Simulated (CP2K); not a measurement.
# BPNH3Cl (SMILES NB([PH])Cl): AM1

What is the vertical doublet–quartet gap of BPNH3Cl at AM1? Input form: an ASE script.

The results are computed with CP2K 2026.2.

1 further run of the same task is left out (set aside as unsound or not needed).

## 1. The system as given

The species is BPNH3Cl (7 atoms), meant as a doublet with charge 0. As SMILES, `NB([PH])Cl`. The shape is that of a GFN2-xTB optimisation. This is one conformer, not always the lowest.

Bond lengths: N1–B2 1.389 Å, B2–P3 1.906 Å, B2–Cl4 1.745 Å, N1–H5 1.007 Å, N1–H6 1.006 Å, P3–H7 1.389 Å. Angles: N1–B2–P3 119.9°, N1–B2–Cl4 117.7°, P3–B2–Cl4 122.4°, B2–N1–H5 123.6°, B2–N1–H6 123.2°, B2–P3–H7 95.4°, H5–N1–H6 113.3°.

## 2. Energy and gradient at AM1

Input file molecule.xyz:

```xyz
7

N     -0.591350     1.061350    -0.038780
B     -0.021070    -0.200880    -0.149290
P      1.336600    -0.741890     1.074390
Cl    -0.589390    -1.237070    -1.432800
H     -1.316150     1.400190    -0.650320
H     -0.329770     1.723480     0.672540
H      1.511120    -2.005180     0.524260
```

Input file calc.py:

```python
import numpy as np
from ase.io import read
from ase.calculators.cp2k import CP2K

atoms = read("molecule.xyz")
atoms.set_cell([10.8, 11.7, 10.5])
atoms.center()
template = """
&FORCE_EVAL
  METHOD QUICKSTEP
  &DFT
    MULTIPLICITY 2
    LSD T
    &QS
      METHOD AM1
      EPS_DEFAULT 1.0E-10
      &SE
        &COULOMB
          CUTOFF [angstrom] 50
          RC_RANGE [angstrom] 0
        &END COULOMB
        &EXCHANGE
          CUTOFF [angstrom] 50
          RC_RANGE [angstrom] 0
        &END EXCHANGE
      &END SE
    &END QS
    &POISSON
      PERIODIC NONE
      POISSON_SOLVER ANALYTIC
    &END POISSON
    &SCF
      SCF_GUESS ATOMIC
      EPS_SCF 1.0E-06
      MAX_SCF 80
      ADDED_MOS 2
      &DIAGONALIZATION
        ALGORITHM STANDARD
      &END DIAGONALIZATION
      &MIXING
        METHOD DIRECT_P_MIXING
        ALPHA 0.4
      &END MIXING
    &END SCF
    &PRINT
      &MOMENTS
        PERIODIC F
        REFERENCE COM
        MAX_MOMENT 1
      &END MOMENTS
      &MO ON
        ENERGIES T
        OCCUPATION_NUMBERS T
        NDIGITS 6
        &EACH
          QS_SCF 0
        &END EACH
        ADD_LAST NUMERIC
      &END MO
      &HIRSHFELD OFF
      &END HIRSHFELD
    &END PRINT
  &END DFT
  &SUBSYS
  &END SUBSYS
&END FORCE_EVAL
"""
calculator = CP2K(command="cp2k.psmp -s", label="qs", inp=template, basis_set=None, basis_set_file=None, potential_file=None, pseudo_potential=None, xc=None, cutoff=None, max_scf=None, charge=None, uks=False,
            force_eval_method=None, print_level="LOW", poisson_solver=None, stress_tensor=False)
atoms.calc = calculator
e = atoms.get_potential_energy()
f = atoms.get_forces()
print(f"energy = {e:.6f} eV")
print("forces (eV/angstrom):")
for s, v in zip(atoms.get_chemical_symbols(), f):
    print(f"{s:2s} {v[0]:10.5f} {v[1]:10.5f} {v[2]:10.5f}")
```

On the command line:

```sh
$ OMP_NUM_THREADS=1 python calc.py
```

What it wrote:

```text
energy = -820.260127 eV
forces (eV/angstrom):
N     1.07995   -1.37609    0.45861
B     0.25817    2.29178    1.66406
P    -1.65092    0.57315   -1.52840
Cl   -0.38266   -0.55635   -0.77246
H     0.68229   -0.61591    0.38273
H     0.03002   -0.89179   -0.52607
H    -0.01684    0.57521    0.32152
```

qs.out:

```text
CP2K| version string:                                       CP2K version 2026.2
 CP2K| Input file name                                                    qs.inp

 GLOBAL| Basis set file name                                           BASIS_SET
 GLOBAL| Potential file name                                           POTENTIAL
 GLOBAL| Coordinate file name                                      __STD_INPUT__
 GLOBAL| Method name                                                        CP2K
 GLOBAL| Project name                                                         qs
 GLOBAL| Run type                                                   ENERGY_FORCE
 GLOBAL| FFT library                                                       FFTW3
 GLOBAL| Diagonalization library                                       ScaLAPACK
 GLOBAL| Global print level                                                  LOW
 GLOBAL| Total number of message passing processes                             1
 GLOBAL| Number of threads for this process                                    1
 GLOBAL| CPU model name                                 Intel(R) Xeon(R) 6975P-C

 GENERATE|  Preliminary Number of Bonds generated:                             0
 GENERATE|  Achieved consistency in connectivity generation.

 *** WARNING in qs_kind_types.F:2264 :: Information provided in the input ***
[... 5 lines left out ...]
 *** WARNING in qs_kind_types.F:2264 :: Information provided in the input ***
[... 5 lines left out ...]
 *** WARNING in qs_kind_types.F:2264 :: Information provided in the input ***
[... 83 lines left out ...]
  *** SCF run converged in    17 steps ***
[... 9 lines left out ...]
  Heat of formation [kcal/mol]:                               -27.98859652438009
[... 26 lines left out ...]
 SE_DIPOLE| Moment [a.u.]           0.43087317      -0.52202200       0.14976811
[... 1 line left out ...]
 SE_DIPOLE| Derivative [a.u.]       0.00000000       0.00000000       0.00000000
[... 27 lines left out ...]
 -------------------------------------------------------------------------------
```

Run time: 1.9 s. Hardware: 1 thread of Intel Xeon 6975P-C (Granite Rapids), shared host; peak memory 0.18 GiB.

## 3. The quartet

molecule.xyz is that of step 2.

Input file job.py:

```python
import numpy as np
from ase.io import read
from ase.calculators.cp2k import CP2K

atoms = read("molecule.xyz")
atoms.set_cell([10.8, 11.7, 10.5])
atoms.center()
template = """
&FORCE_EVAL
    METHOD Quickstep
    &DFT
        CHARGE 0
        MULTIPLICITY 4
        SPIN_POLARIZED T
        &QS
            METHOD AM1
            EPS_DEFAULT 1.0E-10
            &SE
                &COULOMB
                    CUTOFF [angstrom] 50
                    RC_RANGE [angstrom] 0
                &END COULOMB
                &EXCHANGE
                    CUTOFF [angstrom] 50
                    RC_RANGE [angstrom] 0
                &END EXCHANGE
            &END SE
        &END QS
        # isolated system
        &POISSON
            PERIODIC NONE
            POISSON_SOLVER ANALYTIC
        &END POISSON
        &SCF
            SCF_GUESS ATOMIC
            EPS_SCF 1.0E-06
            MAX_SCF 100
            ADDED_MOS 2
            &DIAGONALIZATION
                ALGORITHM STANDARD
            &END DIAGONALIZATION
            &MIXING
                METHOD DIRECT_P_MIXING
                ALPHA 0.4
            &END MIXING
        &END SCF
        # extra output
        &PRINT
            &MOMENTS
                PERIODIC F
                REFERENCE COM
                MAX_MOMENT 1
            &END MOMENTS
            &MO ON
                ENERGIES T
                OCCUPATION_NUMBERS T
                NDIGITS 6
                &EACH
                    QS_SCF 0
                &END EACH
                ADD_LAST NUMERIC
            &END MO
            &HIRSHFELD OFF
            &END HIRSHFELD
        &END PRINT
    &END DFT
    # structure
    &SUBSYS
    &END SUBSYS
&END FORCE_EVAL
"""
calc = CP2K(command="cp2k.psmp -s", label="calc", inp=template, basis_set=None, basis_set_file=None, potential_file=None, pseudo_potential=None, xc=None, cutoff=None, max_scf=None, charge=None, uks=False,
            force_eval_method=None, print_level="LOW", poisson_solver=None, stress_tensor=False)
atoms.calc = calc
e = atoms.get_potential_energy()
f = atoms.get_forces()
print(f"energy = {e:.6f} eV")
print("forces (eV/angstrom):")
for s, v in zip(atoms.get_chemical_symbols(), f):
    print(f"{s:2s} {v[0]:10.5f} {v[1]:10.5f} {v[2]:10.5f}")
```

On the command line:

```sh
$ OMP_NUM_THREADS=1 python job.py
```

What it wrote:

```text
energy = -816.823306 eV
forces (eV/angstrom):
N     1.24272   -0.84521    0.95186
B    -2.71358    3.98980   -0.69476
P     0.61763   -0.96331    0.13678
Cl   -0.06427   -1.26856   -0.84739
H     0.65813   -0.56564    0.39781
H    -0.08001   -0.81082   -0.60519
H     0.33938    0.46374    0.66089
```

calc.out:

```text
CP2K| version string:                                       CP2K version 2026.2
 CP2K| Input file name                                                  calc.inp

 GLOBAL| Basis set file name                                           BASIS_SET
 GLOBAL| Potential file name                                           POTENTIAL
 GLOBAL| Coordinate file name                                      __STD_INPUT__
 GLOBAL| Method name                                                        CP2K
 GLOBAL| Project name                                                       calc
 GLOBAL| Run type                                                   ENERGY_FORCE
 GLOBAL| FFT library                                                       FFTW3
 GLOBAL| Diagonalization library                                       ScaLAPACK
 GLOBAL| Global print level                                                  LOW
 GLOBAL| Total number of message passing processes                             1
 GLOBAL| Number of threads for this process                                    1
 GLOBAL| CPU model name                                 Intel(R) Xeon(R) 6975P-C

 GENERATE|  Preliminary Number of Bonds generated:                             0
 GENERATE|  Achieved consistency in connectivity generation.

 *** WARNING in qs_kind_types.F:2264 :: Information provided in the input ***
[... 5 lines left out ...]
 *** WARNING in qs_kind_types.F:2264 :: Information provided in the input ***
[... 5 lines left out ...]
 *** WARNING in qs_kind_types.F:2264 :: Information provided in the input ***
[... 88 lines left out ...]
  *** SCF run converged in    22 steps ***
[... 9 lines left out ...]
  Heat of formation [kcal/mol]:                                51.26638910645942
[... 26 lines left out ...]
 SE_DIPOLE| Moment [a.u.]          -0.24601682      -0.35576181      -0.52040686
[... 1 line left out ...]
 SE_DIPOLE| Derivative [a.u.]       0.00000000       0.00000000       0.00000000
[... 27 lines left out ...]
 -------------------------------------------------------------------------------
```

Wall time 1.9 s (1 thread of Intel Xeon 6975P-C (Granite Rapids), shared host); peak memory 0.18 GiB.

## 4. Outcome

At AM1:

| quantity | value |
| --- | --- |
| doublet: total energy | -30.14401 Eh |
| doublet: dipole moment | 1.76 D |
| doublet: HOMO energy (highest over α and β) | -9.64 eV |
| doublet: LUMO energy (lowest over α and β) | -1.96 eV |
| doublet: heat of formation | -28.0 kcal/mol |
| quartet: total energy | -30.01771 Eh |
| quartet: dipole moment | 1.72 D |
| quartet: HOMO energy (highest over α and β) | -7.16 eV |
| quartet: LUMO energy (lowest over α and β) | -3.63 eV |
| quartet: heat of formation | 51.3 kcal/mol |
| vertical energy of the quartet above the doublet | 3.437 eV |

At this shape the quartet lies 3.44 eV (332 kJ/mol) above the doublet.
